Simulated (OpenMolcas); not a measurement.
# B2H2F2 (SMILES FBBF), step by step

Wanted: a series of 8 runs (UHF/def2-SVPD, CASSCF(4,4)/def2-SVPD, CASPT2(4,4)/def2-SVPD, CASPT2[IPEA 0](4,4)/def2-SVPD, SC-NEVPT2(4,4)/def2-SVPD, PC-NEVPT2(4,4)/def2-SVPD, MC-PDFT[tPBE](4,4)/def2-SVPD, MC-PDFT[ftPBE](4,4)/def2-SVPD) of B2H2F2. 

The results are computed with OpenMolcas 26.06.

### Step 1. Starting point

B2H2F2: 6 atoms, total charge 0, spin state singlet. SMILES: `FBBF`. The B2–H5 distance was set to 1.771 Å, away from the relaxed value. At this shape a bond of the SMILES string is far longer than usual.

Bond lengths: F1–B2 1.318 Å, B2–B3 1.712 Å, B3–F4 1.318 Å, B3–H6 1.180 Å. Angles: F1–B2–B3 119.9°, B2–B3–F4 119.9°, B2–B3–H6 126.6°, F4–B3–H6 113.4°. A long bond or contact: B2–H5 1.771 Å.

### Step 2. The energy at UHF/def2-SVPD (run 1)

step1.input reads:

```
&GATEWAY
  BASLIB
  $CurrDir
  COORD
  6
  bohr
  F     -3.35498197     1.09991320    -1.29639559
  B     -1.04554767     0.59418470    -0.51344426
  B     -0.40528956    -2.24441071     0.89944727
  F      1.89968498    -2.74178663     1.70014313
  H      1.12971607     3.07044590    -1.09160030
  H     -1.84883245    -3.90523431     1.26541164
  BASIS
  def2-SVPD
  GROUP
  NoSym

&SEWARD

&SCF
  UHF
  SCRAMBLE
  0.25
  PRORBITALS
  1
```

The basis set def2-SVPD is read from a file made from the Basis Set Exchange's data (not shown).

The run is started by

```
$ export MOLCAS_MEM=1860
$ pymolcas step1.input > step1.log
```

Standard output:

```text
--- Start Module: gateway ---
[...]
--- Stop Module: gateway /rc=_RC_ALL_IS_WELL_ ---
--- Start Module: seward ---
[...]
      Basis functions          102
--- Stop Module: seward /rc=_RC_ALL_IS_WELL_ ---
[...]
--- Start Module: scf ---
[...]
       Convergence after  18 Iterations
[...]
::    Total SCF energy                               -249.2272282399
[...]
      Total spin, S                                     0.0000000005
[...]
      Dipole Moment (debye):
      Origin of the operator (angstrom)=   -0.3783   -0.4283    0.1032
                   X= -8.0678E-01               Y= -9.7103E-01               Z=  2.3100E-01           Total=  1.2834E+00
      Quadrupole Moment (debye*angstrom):
[...]
--- Stop Module: scf /rc=_RC_ALL_IS_WELL_ ---
[...]
```

Wall time 13 s (1 thread of Intel Xeon Platinum 8488C (Sapphire Rapids), shared host); peak memory 0.57 GiB.

### Step 3. A single-point energy at CASSCF(4,4)/def2-SVPD (run 2)

step2.inp reads:

```
>>> EXPORT MOLCAS_PRINT=2

&GATEWAY
 BASLIB = $CurrDir
 COORD
 6
 bohr
 F     -3.35498197     1.09991320    -1.29639559
 B     -1.04554767     0.59418470    -0.51344426
 B     -0.40528956    -2.24441071     0.89944727
 F      1.89968498    -2.74178663     1.70014313
 H      1.12971607     3.07044590    -1.09160030
 H     -1.84883245    -3.90523431     1.26541164
 BASIS = def2-SVPD
 GROUP = NoSym

&SEWARD

&RASSCF
 FILEORB = $CurrDir/step1.UnaOrb
 SPIN = 1
 NACTEL = 4 0 0
 INACTIVE = 13
 RAS2 = 4
 ORBLISTING = Few
 ORBAPPEAR = Compact
```

The basis set def2-SVPD is read from a file made from the Basis Set Exchange's data (not shown).

The run is started by

```
$ export MOLCAS_MEM=1860
$ pymolcas step2.inp > step2.log
```

Standard output:

```text
--- Start Module: gateway ---
[...]
--- Stop Module: gateway /rc=_RC_ALL_IS_WELL_ ---
--- Start Module: seward ---
[...]
      Basis functions          102
--- Stop Module: seward /rc=_RC_ALL_IS_WELL_ ---
[...]
--- Start Module: rasscf ---
[...]
      Number of active orbitals                  4
[...]
      Spin quantum number                      0.0
[...]
      Active orbitals                            4
[...]
      Number of CSFs                            20
[...]
      Number of root(s) required                 1
[...]
      Convergence after 25 iterations
[...]
      printout of CI-coefficients larger than  0.05 for root  1
      energy=    -249.267166
      conf/sym  1111     Coeff  Weight
             1  2200  -0.97883 0.95810
             6  2020   0.18590 0.03456
            14  0202   0.06950 0.00483
      Natural orbitals and occupation numbers for root  1
      sym 1:   1.986802   1.928945   0.071647   0.012605
      ************************************************************************************************************************
      *                                                    Final results                                                     *
[...]
::    RASSCF root number  1 Total energy:   -249.26716602
[...]
      Total electronic charge=   30.000000
      Total            charge=   -0.000000
[...]
      Dipole Moment (debye):
      Origin of the operator (angstrom)=   -0.3783   -0.4283    0.1032
                   X= -6.0690E-01               Y= -7.1297E-01               Z=  1.6435E-01           Total=  9.5061E-01
      Quadrupole Moment (debye*angstrom):
[...]
--- Stop Module: rasscf /rc=_RC_ALL_IS_WELL_ ---
[...]
```

Run time: 19 s. Hardware: 1 thread of Intel Xeon Platinum 8488C (Sapphire Rapids), shared host; peak memory 0.58 GiB.

Runs 3 to 7 aren't shown in full; the table further down has their settings and results.

### Step 4. The energy at MC-PDFT[ftPBE](4,4)/def2-SVPD (run 8)

step8.inp reads:

```
* B2F2H2 MC-PDFT
>>> EXPORT MOLCAS_PRINT=2

&GATEWAY
  BASLIB
  $CurrDir
  COORD
  6
  bohr
  F     -3.35498197     1.09991320    -1.29639559
  B     -1.04554767     0.59418470    -0.51344426
  B     -0.40528956    -2.24441071     0.89944727
  F      1.89968498    -2.74178663     1.70014313
  H      1.12971607     3.07044590    -1.09160030
  H     -1.84883245    -3.90523431     1.26541164
  BASIS
  def2-SVPD
  GROUP
  NoSym

&SEWARD

&RASSCF
  FILEORB
  $CurrDir/step2.RasOrb
  SPIN
  1
  NACTEL
  4 0 0
  INACTIVE
  13
  RAS2
  4
  ORBLISTING
  Few
  ORBAPPEAR
  Compact

&MCPDFT
  KSDFT
  FT:PBE
```

The basis set def2-SVPD is read from a file made from the Basis Set Exchange's data (not shown).

The run is started by

```
$ export MOLCAS_MEM=1860
$ pymolcas step8.inp > step8.log
```

Standard output:

```text
--- Start Module: gateway ---
[...]
--- Stop Module: gateway /rc=_RC_ALL_IS_WELL_ ---
[...]
      Basis functions          102
[...]
--- Start Module: rasscf ---
[...]
      Number of active orbitals                  4
[...]
      Spin quantum number                      0.0
[...]
      Active orbitals                            4
[...]
      Number of CSFs                            20
[...]
      Number of root(s) required                 1
[...]
      Convergence after  4 iterations
[...]
      printout of CI-coefficients larger than  0.05 for root  1
      energy=    -249.267166
      conf/sym  1111     Coeff  Weight
             1  2200  -0.97883 0.95810
             6  2020   0.18590 0.03456
            14  0202   0.06950 0.00483
      Natural orbitals and occupation numbers for root  1
      sym 1:   1.986802   1.928946   0.071647   0.012605
      ************************************************************************************************************************
      *                                                    Final results                                                     *
[...]
::    RASSCF root number  1 Total energy:   -249.26716602
[...]
      Total electronic charge=   30.000000
      Total            charge=   -0.000000
[...]
      Dipole Moment (debye):
      Origin of the operator (angstrom)=   -0.3783   -0.4283    0.1032
                   X= -6.0688E-01               Y= -7.1296E-01               Z=  1.6437E-01           Total=  9.5060E-01
      Quadrupole Moment (debye*angstrom):
[...]
--- Stop Module: rasscf /rc=_RC_ALL_IS_WELL_ ---
[...]
--- Start Module: mcpdft ---
[...]
 ###    WARNING: Deprecation warning: KSDF should be replaced                ###
 ###    with FUNC keyword                                                    ###
 ###############################################################################
[...]
::    MCPDFT root number  1 Total energy:   -250.19536117
--- Stop Module: mcpdft /rc=_RC_ALL_IS_WELL_ ---
[...]
```

Run time: 9.9 s. Hardware: 1 thread of Intel Xeon Platinum 8488C (Sapphire Rapids), shared host; peak memory 0.57 GiB.

### Step 5. Overview of the runs

| run | level | scramble | active rule | energy (Eh) | dipole moment (D) of the reference | wall time |
| --- | --- | --- | --- | --- | --- | --- |
| 1 | UHF/def2-SVPD | 0.25 | – | -249.227228 | 1.28 | 13 s |
| 2 | CASSCF(4,4)/def2-SVPD | – | frontier window | -249.267166 | 0.95 | 19 s |
| 3 | CASPT2(4,4)/def2-SVPD | – | frontier window | -249.787947 | 0.95 | 11 s |
| 4 | CASPT2[IPEA 0](4,4)/def2-SVPD | – | frontier window | -249.788602 | 0.95 | 11 s |
| 5 | SC-NEVPT2(4,4)/def2-SVPD | – | frontier window | -249.779816 | 0.95 | 9.9 s |
| 6 | PC-NEVPT2(4,4)/def2-SVPD | – | frontier window | -249.780191 | 0.95 | 9.9 s |
| 7 | MC-PDFT[tPBE](4,4)/def2-SVPD | – | frontier window | -250.103699 | 0.95 | 9.6 s |
| 8 | MC-PDFT[ftPBE](4,4)/def2-SVPD | – | frontier window | -250.195361 | 0.95 | 9.9 s |

### Step 6. Summary of results

```
                                                            quantity          value
                  run 8, MC-PDFT[ftPBE](4,4)/def2-SVPD: total energy  -250.19536 Eh
run 8, MC-PDFT[ftPBE](4,4)/def2-SVPD: dipole moment (CASSCF density)         0.95 D
```

What this shows: Below the UHF energy at the same shape and in the same basis (def2-SVPD): CASSCF(4,4) -39.9 mEh; CASPT2(4,4) -560.7 mEh; CASPT2[IPEA 0](4,4) -561.4 mEh; SC-NEVPT2(4,4) -552.6 mEh; PC-NEVPT2(4,4) -553.0 mEh. Active-space methods hold only the correlation inside their space unless a perturbation or CI step follows. All runs together took 93 s, the longest 19 s.
